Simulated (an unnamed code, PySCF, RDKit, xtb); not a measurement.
# CHF3OSi: a search for the lowest isomer, part 2 of 2

Task: start from the formula CHF3OSi, draw up candidate structures, narrow them down in stages, and characterise the one that lies lowest at 298.15 K.

xtb, the unnamed code and PySCF; isolated molecules. The steps go on from the part before.

**11. c866a at CCSD(T)/def2-SVP**

The input, input.yaml:

```yaml
crystal:
  periodic: [false, false, false]
  atoms:
    - {symbol: C, position_ang: [-1.447405, -2.064956, 0.239219]}
    - {symbol: F, position_ang: [-1.478802, -2.248590, -1.088400]}
    - {symbol: F, position_ang: [0.682197, -0.165075, 0.162394]}
    - {symbol: F, position_ang: [-1.746756, 0.770259, 0.084804]}
    - {symbol: O, position_ang: [-1.795008, -2.912702, 0.987917]}
    - {symbol: Si, position_ang: [-0.800170, -0.340628, 0.755846]}
    - {symbol: H, position_ang: [-0.792286, -0.198818, 2.220705]}
basis:
  gaussian:
    orbitals: def2-SVP
correlation:
  method: ccsd_t
  frozen_orbitals: {H: 0, O: 1, Si: 5, F: 1, C: 1}
```

The run is started by

```bash
$ dft run input.yaml --threads 1 --pin off --max-ram 2610MiB --events-out events.jsonl --progress --plain --runs-dir runs
```

Output, cut to the lines that bear on the results:

```text
Warning: RAYON_NUM_THREADS=1 ignored (pool sized by the plan → 1); use --threads N
Functional definition: HF
  name "HF"
[...]
875 factors; integrals over basis functions are off by at most 1.5e-3 eV
[...]
mean field -19055.03025589 eV, -700.2594459406 hartree, gradient 2.0e-6 eV, S^2 0.000000; 0 other end points of the search recorded, 0 dependent functions left out
10 core orbitals not correlated: weight in the atoms' cores, before any rotation towards them, 1.000 or more for the frozen orbitals, at most 0.000 for the correlated occupied ones
reference -19055.03025589 eV, -700.2594459406 hartree; 18, 18 occupied and 65, 65 virtual orbitals, 875 factors
second order -25.80577600 eV of doubles, -0.00000000 eV of singles
cycle   1  -25.46879382 eV  change    3.4e-1 eV  update   1.3e-1
[...]
cycle   9  -26.25225785 eV  change    1.3e-5 eV  update   3.7e-5
perturbative correction -0.60323840 eV, -0.0221686024 hartree
Total energy: -19081.88575215 eV, -701.2463672247 hartree
```

It took 29 s on 1 thread of AMD EPYC (Zen 3), shared host; peak memory 0.37 GiB.

**12. Putting it together**

Energies in kcal/mol from c168; G adds the thermal terms to the CCSD(T)/def2-SVP + MP2/def2-TZVPP - MP2/def2-SVP energy. The columns left of the relaxed level are at the tight-binding geometries.

| label | SMILES | spin | GFN2-xTB | HF/STO-3G | r2SCAN-D4/def2-SVP | PBE0-D3(BJ)/def2-SVP | HF/def2-SVP | MP2/def2-SVP | CCSD(T)/def2-SVP + MP2/def2-TZVPP - MP2/def2-SVP | G | share at equilibrium | T1 |
| --- | --- | --- | --- | --- | --- | --- | --- | --- | --- | --- | --- | --- |
| c168 | O=C[Si](F)(F)F | singlet | 0.0 | 0.0 | 0.0 | 0.0 | 0.0 | 0.0 | 0.0 | 0.0 | 100.0 % | 0.014 |
| c866a | O=C(F)[SiH](F)F | singlet | 15.4 | 6.3 | 23.6 | 23.5 | 28.0 | 27.6 | 32.3 | 31.8 | < 0.1 % | 0.015 |
| c866b | O=C(F)[SiH](F)F | singlet | 15.4 | 6.7 | 23.9 | 23.8 | 28.6 | 27.8 | 32.6 | 31.8 | < 0.1 % | 0.015 |

Lowest found: c168, `O=C[Si](F)(F)F`, a singlet of point group Cs. Bond lengths: C1–O5 1.203 Å, C1–Si6 1.907 Å, F2–Si6 1.601 Å, F3–Si6 1.601 Å, F4–Si6 1.594 Å, C1–H7 1.124 Å. Angles: O5–C1–Si6 121.0°, C1–Si6–F2 110.2°, C1–Si6–F3 110.2°, C1–Si6–F4 111.2°, F2–Si6–F3 107.6°, F2–Si6–F4 108.8°, F3–Si6–F4 108.8°, O5–C1–H7 120.9°, Si6–C1–H7 118.1°.

```xyz
7

C    -0.0860   -1.3456   -0.2044
F     0.0147    0.9324    1.5577
F    -0.4136    1.4206   -0.9432
F    -2.2974    0.3782    0.5106
O    -0.8361   -2.2840   -0.2681
Si   -0.7255    0.3939    0.2446
H     1.0123   -1.4694   -0.4082
```

**13. Density, orbitals and dipole (PBE0/def2-TZVPD)**

The input, input.yaml:

```yaml
crystal:
  periodic: [false, false, false]
  atoms:
    - {symbol: C, position_ang: [-0.086020, -1.345575, -0.204398]}
    - {symbol: F, position_ang: [0.014691, 0.932407, 1.557713]}
    - {symbol: F, position_ang: [-0.413624, 1.420580, -0.943212]}
    - {symbol: F, position_ang: [-2.297441, 0.378240, 0.510568]}
    - {symbol: O, position_ang: [-0.836135, -2.284033, -0.268086]}
    - {symbol: Si, position_ang: [-0.725491, 0.393853, 0.244572]}
    - {symbol: H, position_ang: [1.012278, -1.469401, -0.408178]}
basis:
  gaussian:
    orbitals: def2-TZVPD
hamiltonian:
  xc: pbe0
output: {forces: true, orbitals: {seedname: orbitals}}
```

The run is started by

```bash
$ dft run input.yaml --threads 1 --pin off --max-ram 2610MiB --events-out events.jsonl --progress --plain --runs-dir runs
```

Output, cut to the lines that bear on the results:

```text
Warning: RAYON_NUM_THREADS=1 ignored (pool sized by the plan → 1); use --threads N
Functional definition: PBE0
  name "PBE0"
[...]
1296 factors; their error is unknown
[...]
mean field -19124.09327682 eV, -702.7974651471 hartree, gradient 5.4e-5 eV, S^2 0.000000; 0 other end points of the search recorded, 0 dependent functions left out
[...]
reference -19124.09332769 eV, -702.7974670166 hartree; 28, 28 occupied and 221, 221 virtual orbitals, 1296 factors
Total energy: -19124.09332769 eV, -702.7974670166 hartree
Atom 0 at    -0.086020    -1.345575    -0.204398 Å, force     0.183695    -0.069723    -0.043691 eV/Å
Atom 1 at     0.014691     0.932407     1.557713 Å, force    -0.433202    -0.328110    -0.778256 eV/Å
Atom 2 at    -0.413624     1.420580    -0.943212 Å, force    -0.180120    -0.616765     0.699481 eV/Å
Atom 3 at    -2.297441     0.378240     0.510568 Å, force     1.003350     0.008565    -0.169948 eV/Å
Atom 4 at    -0.836135    -2.284033    -0.268086 Å, force     0.138136     0.096235    -0.003390 eV/Å
Atom 5 at    -0.725491     0.393853     0.244572 Å, force    -0.398289     0.930036     0.248795 eV/Å
Atom 6 at     1.012278    -1.469401    -0.408178 Å, force    -0.313570    -0.020238     0.047008 eV/Å
Dipole moment:     0.360472     0.021988    -0.054297 e Å
```

It took 32 s on 1 thread of AMD EPYC (Zen 3), shared host; peak memory 0.68 GiB.

**14. Frequencies after a tight-binding relaxation (GFN2-xTB)**

The input, start.xyz:

```xyz
7
c168
C     -0.086020    -1.345575    -0.204398
F      0.014691     0.932407     1.557713
F     -0.413624     1.420580    -0.943212
F     -2.297441     0.378240     0.510568
O     -0.836135    -2.284033    -0.268086
Si    -0.725491     0.393853     0.244572
H      1.012278    -1.469401    -0.408178
```

The run is started by

```bash
$ xtb start.xyz --gfn 2 --ohess tight
```

Output, cut to the lines that bear on the results:

```text
* xtb version 6.7.1
[...]
          :  # basis functions                  31          :
[...]
          :  # electrons                        36          :
[...]
          :  Hamiltonian                  GFN2-xTB          :
[...]
          :  net charge                          0          :
          :  unpaired electrons                  0          :
[...]
   *** convergence criteria satisfied after 11 iterations ***
[...]
   *** GEOMETRY OPTIMIZATION CONVERGED AFTER 9 ITERATIONS ***
[...]
   *** convergence criteria satisfied after 3 iterations ***
[...]
         ::                     SUMMARY                     ::
         :::::::::::::::::::::::::::::::::::::::::::::::::::::
         :: total energy             -22.769713895371 Eh    ::
         :: gradient norm              0.000157815998 Eh/a0 ::
         :: HOMO-LUMO gap              2.687637412306 eV    ::
         ::.................................................::
         :: SCC energy               -22.878412189108 Eh    ::
         :: -> isotropic ES            0.062649900323 Eh    ::
         :: -> anisotropic ES          0.000621342092 Eh    ::
         :: -> anisotropic XC         -0.002831708298 Eh    ::
         :: -> dispersion             -0.003877881534 Eh    ::
         :: repulsion energy           0.108698293737 Eh    ::
         :: add. restraining           0.000000000000 Eh    ::
         :: total charge               0.000000000000 e     ::
         :::::::::::::::::::::::::::::::::::::::::::::::::::::
[...]
        18        2.0000           -0.4305344             -11.7154 (HOMO)
        19                         -0.3317656              -9.0278 (LUMO)
[...]
     #   Z          covCN         q      C6AA      α(0)
     1   6 C        2.650     0.129    25.150     8.205
     2   9 F        0.705    -0.209    11.342     3.977
     3   9 F        0.705    -0.209    11.340     3.976
     4   9 F        0.705    -0.189    11.131     3.939
     5   8 O        0.859    -0.269    19.232     5.880
     6  14 Si       2.992     0.696   160.416    27.638
     7   1 H        0.921     0.050     2.317     2.380
[...]
          | TOTAL ENERGY              -22.769713895371 Eh   |
          | TOTAL ENTHALPY            -22.735373033066 Eh   |
          | TOTAL FREE ENERGY         -22.776071853804 Eh   |
          | GRADIENT NORM               0.000157811238 Eh/α |
[...]
```

**15. Electronic excitations (TD-PBE0/def2-SVPD)**

An in-house driver calls PySCF's response routines at TD-PBE0/def2-SVPD; it has no typed input.

Output:

```text
coarse grid: 7680 points
cycle   1  E = -701.9126044336  dE =  7.168e-01  |g| = 1.019e+00  |ddm| = 3.636e+00
cycle   2  E = -701.3370913747  dE =  5.755e-01  |g| = 2.018e+00  |ddm| = 2.411e+00
cycle   3  E = -702.0988725835  dE = -7.618e-01  |g| = 2.464e-01  |ddm| = 1.565e+00
cycle   4  E = -702.1090071137  dE = -1.013e-02  |g| = 8.763e-02  |ddm| = 2.330e-01
cycle   5  E = -702.1103178824  dE = -1.311e-03  |g| = 1.168e-02  |ddm| = 7.629e-02
cycle   6  E = -702.1103457459  dE = -2.786e-05  |g| = 3.711e-03  |ddm| = 1.706e-02
cycle   7  E = -702.1103486728  dE = -2.927e-06  |g| = 1.008e-03  |ddm| = 4.404e-03
final grid: 74528 points
cycle   8  E = -702.2025998322  dE = -2.065e-06  |g| = 9.766e-03  |ddm| = 3.456e-02
cycle   9  E = -702.2025340447  dE =  6.579e-05  |g| = 2.082e-02  |ddm| = 1.996e-02
cycle  10  E = -702.2026180635  dE = -8.402e-05  |g| = 5.949e-04  |ddm| = 1.387e-02
cycle  11  E = -702.2026181488  dE = -8.533e-08  |g| = 1.046e-04  |ddm| = 8.438e-04
cycle  12  E = -702.2026181505  dE = -1.649e-09  |g| = 6.128e-05  |ddm| = 1.497e-04
cycle  13  E = -702.2026181511  dE = -5.814e-10  |g| = 1.385e-05  |ddm| = 5.050e-05
converged SCF energy = -702.2026181511

Static polarisability (au): isotropic 37.291, principal 31.042 37.704 43.128

Singlet excitations
state   eV       nm        f      main configurations
  1   3.2307    383.8   0.00071   H->L 0.99
  2   6.9788    177.7   0.05484   H->L+1 0.91
  3   7.4170    167.2   0.01257   H->L+2 0.91
  4   8.2360    150.5   0.00176   H-3->L 0.81, H-4->L 0.10
  5   8.2703    149.9   0.03989   H->L+3 0.97
  6   8.7209    142.2   0.01270   H->L+4 0.94
  7   8.7352    141.9   0.00299   H-2->L 0.99
  8   8.8740    139.7   0.00006   H-4->L 0.52, H-8->L 0.28, H-3->L 0.12

Triplet excitations (Tamm-Dancoff, eV): 2.4549 5.5648 6.6216
```

The roots found:

| excited state | energy (eV) | strength |
| --- | --- | --- |
| 1 | 3.231 | 0.0007 |
| 2 | 6.979 | 0.0548 |
| 3 | 7.417 | 0.0126 |
| 4 | 8.236 | 0.0018 |
| 5 | 8.270 | 0.0399 |
| 6 | 8.721 | 0.0127 |
| 7 | 8.735 | 0.0030 |
| 8 | 8.874 | 0.0001 |

**16. NMR shieldings (GIAO PBE0/pcSseg-1)**

An in-house driver calls PySCF's response routines at GIAO PBE0/pcSseg-1; it has no typed input.

Output:

```text
coarse grid: 7680 points
cycle   1  E = -702.2698115741  dE =  7.544e-01  |g| = 1.099e+00  |ddm| = 2.578e+00
cycle   2  E = -701.6876498807  dE =  5.822e-01  |g| = 2.106e+00  |ddm| = 1.840e+00
cycle   3  E = -702.4706255291  dE = -7.830e-01  |g| = 2.648e-01  |ddm| = 1.325e+00
cycle   4  E = -702.4817831801  dE = -1.116e-02  |g| = 9.015e-02  |ddm| = 1.749e-01
cycle   5  E = -702.4830582300  dE = -1.275e-03  |g| = 1.362e-02  |ddm| = 5.119e-02
cycle   6  E = -702.4830949321  dE = -3.670e-05  |g| = 4.283e-03  |ddm| = 1.038e-02
cycle   7  E = -702.4830986299  dE = -3.698e-06  |g| = 9.545e-04  |ddm| = 3.839e-03
final grid: 74528 points
cycle   8  E = -702.5436656639  dE = -1.212e-05  |g| = 1.041e-02  |ddm| = 1.163e-02
cycle   9  E = -702.5435979344  dE =  6.773e-05  |g| = 2.171e-02  |ddm| = 1.518e-02
cycle  10  E = -702.5436850222  dE = -8.709e-05  |g| = 7.145e-04  |ddm| = 1.104e-02
cycle  11  E = -702.5436851138  dE = -9.155e-08  |g| = 2.145e-04  |ddm| = 6.085e-04
cycle  12  E = -702.5436851203  dE = -6.551e-09  |g| = 5.824e-05  |ddm| = 1.220e-04
cycle  13  E = -702.5436851208  dE = -5.105e-10  |g| = 1.827e-05  |ddm| = 4.912e-05
converged SCF energy = -702.5436851208

GIAO shielding tensors (ppm)
atom      isotropic    diamagn.    paramagn.     s11        s22        s33       span
  0 C      -39.953     255.649    -295.601   -124.427    -88.587     93.156    217.583
  1 F      326.537     469.417    -142.879    261.766    309.668    408.178    146.412
  2 F      326.573     469.539    -142.965    261.943    309.813    407.964    146.020
  3 F      333.928     467.830    -133.902    276.460    315.791    409.534    133.074
  4 O     -636.485     396.226   -1032.711  -1733.594   -604.380    428.519   2162.113
  5 Si     454.153     876.839    -422.687    421.036    434.432    506.989     85.953
  6 H       20.154      28.662      -8.508     15.989     20.412     24.062      8.073
```

Isotropic shieldings, averaged over atoms that the bond graph makes equivalent (absolute, not shifts):

| atoms | shielding (ppm) |
| --- | --- |
| C1 | -40.0 |
| F2, F3, F4 | 329.0 |
| O5 | -636.5 |
| Si6 | 454.2 |
| H7 | 20.15 |

**17. The cation at the same geometry (PBE0/def2-TZVPD)**

Edit input.yaml of step 13 so:

```diff
@@ -1 +1,4 @@
+basis:
+  gaussian:
+    orbitals: def2-TZVPD
 crystal:
@@ -10,7 +13,7 @@
     - {symbol: H, position_ang: [1.012278, -1.469401, -0.408178]}
-basis:
-  gaussian:
-    orbitals: def2-TZVPD
+total_charge: 1
+magnetization:
+  spin_polarized: true
+  initial_magnetization: 1
 hamiltonian:
   xc: pbe0
-output: {forces: true, orbitals: {seedname: orbitals}}
```

The run is started by

```bash
$ dft run input.yaml --threads 1 --pin off --max-ram 2610MiB --events-out events.jsonl --progress --plain --runs-dir runs
```

Output:

```text
Warning: RAYON_NUM_THREADS=1 ignored (pool sized by the plan → 1); use --threads N
Functional definition: PBE0
  name "PBE0"
  parameter a = 0.25
  parameter kappa = 0.804
  parameter beta = 0.06672455060314922
  exchange = (1 - a)*pbe_x(kappa = kappa, mu = beta*pi^2/3) + a*exact_x
  correlation = pbe_c(beta = beta)
1296 factors; their error is unknown
mean field evaluation 1: about -19102.5067 eV, gradient 6.3e1 eV
mean field evaluation 2: about -19078.4352 eV, gradient 1.1e2 eV
mean field evaluation 4: about -19113.1335 eV, gradient 8.3e0 eV
mean field evaluation 8: about -19113.3729 eV, gradient 1.4e-1 eV
mean field evaluation 16: about -19113.4101 eV, gradient 2.8e-3 eV
mean field -19113.41009802 eV, -702.4048655676 hartree, gradient 2.3e-5 eV, S^2 0.758654; 0 other end points of the search recorded, 0 dependent functions left out
reference -19113.41014249 eV, -702.4048672020 hartree; 28, 27 occupied and 221, 222 virtual orbitals, 1296 factors
Total energy: -19113.41014249 eV, -702.4048672020 hartree
```

Wall time 49 s (1 thread of AMD EPYC (Zen 3), shared host); peak memory 0.78 GiB.

Difference from the parent: 10.68 eV.

**18. The anion at the same geometry (PBE0/def2-TZVPD)**

Edit input.yaml of step 17 so:

```diff
@@ -1,4 +1 @@
-basis:
-  gaussian:
-    orbitals: def2-TZVPD
 crystal:
@@ -13,7 +10,7 @@
     - {symbol: H, position_ang: [1.012278, -1.469401, -0.408178]}
-total_charge: 1
-magnetization:
-  spin_polarized: true
-  initial_magnetization: 1
-hamiltonian:
-  xc: pbe0
+basis:
+  gaussian: {orbitals: def2-TZVPD}
+total_charge: -1
+scf: {lower_state_search: "off"}
+magnetization: {spin_polarized: true, initial_magnetization: 1}
+hamiltonian: {xc: pbe0}
```

The run is started by

```bash
$ dft run input.yaml --threads 1 --pin off --max-ram 2610MiB --events-out events.jsonl --progress --plain --runs-dir runs
```

Output, cut to the lines that bear on the results:

```text
Warning: RAYON_NUM_THREADS=1 ignored (pool sized by the plan → 1); use --threads N
Functional definition: PBE0
  name "PBE0"
[...]
1296 factors; their error is unknown
[...]
mean field -19124.48885267 eV, -702.8120022914 hartree, gradient 6.5e-6 eV, S^2 0.753752; 0 other end points of the search recorded, 0 dependent functions left out
reference -19124.48889615 eV, -702.8120038893 hartree; 29, 28 occupied and 220, 221 virtual orbitals, 1296 factors
Total energy: -19124.48889615 eV, -702.8120038893 hartree
Checks for a lower state left out: stability, starts, cluster_reference, orbital_swaps, neighbouring_geometries, increment
```

It took 29 s on 1 thread of AMD EPYC (Zen 3), shared host; peak memory 0.71 GiB.

Parent less the species with the added electron: 0.40 eV.

**19. The triplet at the same geometry (PBE0/def2-TZVPD)**

The input, input.yaml:

```yaml
crystal:
  periodic: [false, false, false]
  atoms:
    - symbol: C
      position_ang: [-0.086020, -1.345575, -0.204398]
    - symbol: F
      position_ang: [0.014691, 0.932407, 1.557713]
    - symbol: F
      position_ang: [-0.413624, 1.420580, -0.943212]
    - symbol: F
      position_ang: [-2.297441, 0.378240, 0.510568]
    - symbol: O
      position_ang: [-0.836135, -2.284033, -0.268086]
    - symbol: Si
      position_ang: [-0.725491, 0.393853, 0.244572]
    - symbol: H
      position_ang: [1.012278, -1.469401, -0.408178]
basis:
  gaussian:
    orbitals: def2-TZVPD
magnetization:
  spin_polarized: true
  initial_magnetization: 2
hamiltonian:
  xc: pbe0
```

The run is started by

```bash
$ dft run input.yaml --threads 1 --pin off --max-ram 2610MiB --events-out events.jsonl --progress --plain --runs-dir runs
```

Output:

```text
Warning: RAYON_NUM_THREADS=1 ignored (pool sized by the plan → 1); use --threads N
Functional definition: PBE0
  name "PBE0"
  parameter a = 0.25
  parameter kappa = 0.804
  parameter beta = 0.06672455060314922
  exchange = (1 - a)*pbe_x(kappa = kappa, mu = beta*pi^2/3) + a*exact_x
  correlation = pbe_c(beta = beta)
1296 factors; their error is unknown
mean field evaluation 1: about -19116.1565 eV, gradient 4.2e1 eV
mean field evaluation 2: about -19110.7247 eV, gradient 6.1e1 eV
mean field evaluation 4: about -19121.6171 eV, gradient 3.4e0 eV
mean field evaluation 8: about -19121.6628 eV, gradient 1.3e-1 eV
mean field evaluation 16: about -19121.7028 eV, gradient 3.6e-4 eV
mean field -19121.70282526 eV, -702.7096176726 hartree, gradient 2.5e-5 eV, S^2 2.007868; 0 other end points of the search recorded, 0 dependent functions left out
reference -19121.70287578 eV, -702.7096195291 hartree; 29, 27 occupied and 220, 222 virtual orbitals, 1296 factors
Total energy: -19121.70287578 eV, -702.7096195291 hartree
```

It took 45 s on 1 thread of AMD EPYC (Zen 3), shared host; peak memory 0.79 GiB.

It lies 2.39 eV above the singlet.

**20. Outcome**

This closing draws on all 2 parts.

| quantity | value |
| --- | --- |
| lowest structure found | O=C[Si](F)(F)F, singlet, Cs |
| next finalist | O=C(F)[SiH](F)F, singlet, 31.8 kcal/mol higher in G |
| share at equilibrium, among the finalists | 100.0 % |
| funnel | 50 starts, 35 minima at GFN2-xTB, 14 screening runs, 3 relaxed, 3 ranked |
| harmonic wavenumbers, lowest and highest (PBE0-D3(BJ)/def2-SVP) | 17 and 2888 cm⁻¹ |
| rotational constants, same geometry | 0.1289, 0.07139, 0.07021 cm⁻¹ |
| dipole moment (PBE0/def2-TZVPD) | 1.75 D |
| HOMO energy (PBE0/def2-TZVPD) | -8.16 eV |
| LUMO energy (PBE0/def2-TZVPD) | -2.65 eV |
| HOMO–LUMO gap (PBE0/def2-TZVPD) | 5.51 eV |
| lowest excitation (TD-PBE0/def2-SVPD) | 3.23 eV (f = 0.001) |
| strongest of the states computed, same level | 6.98 eV (f = 0.055) |
| lowest triplet excitation, same level, Tamm-Dancoff | 2.45 eV |
| vertical ionisation energy | 10.68 eV |
| vertical electron affinity | 0.40 eV |
| vertical triplet less singlet | +2.39 eV |

The search ends on `O=C[Si](F)(F)F`. Among the finalists first place is clear (31.8 kcal/mol); structures outside the list aren't covered. GFN2-xTB, HF/STO-3G, r2SCAN-D4/def2-SVP, PBE0-D3(BJ)/def2-SVP, HF/def2-SVP and MP2/def2-SVP already put its bonding pattern lowest among the structures in one piece. Lowest found is not proven lowest: the search is finite, and each finalist counts with one conformer. Patterns outside the rules of the enumeration were met only by chance.
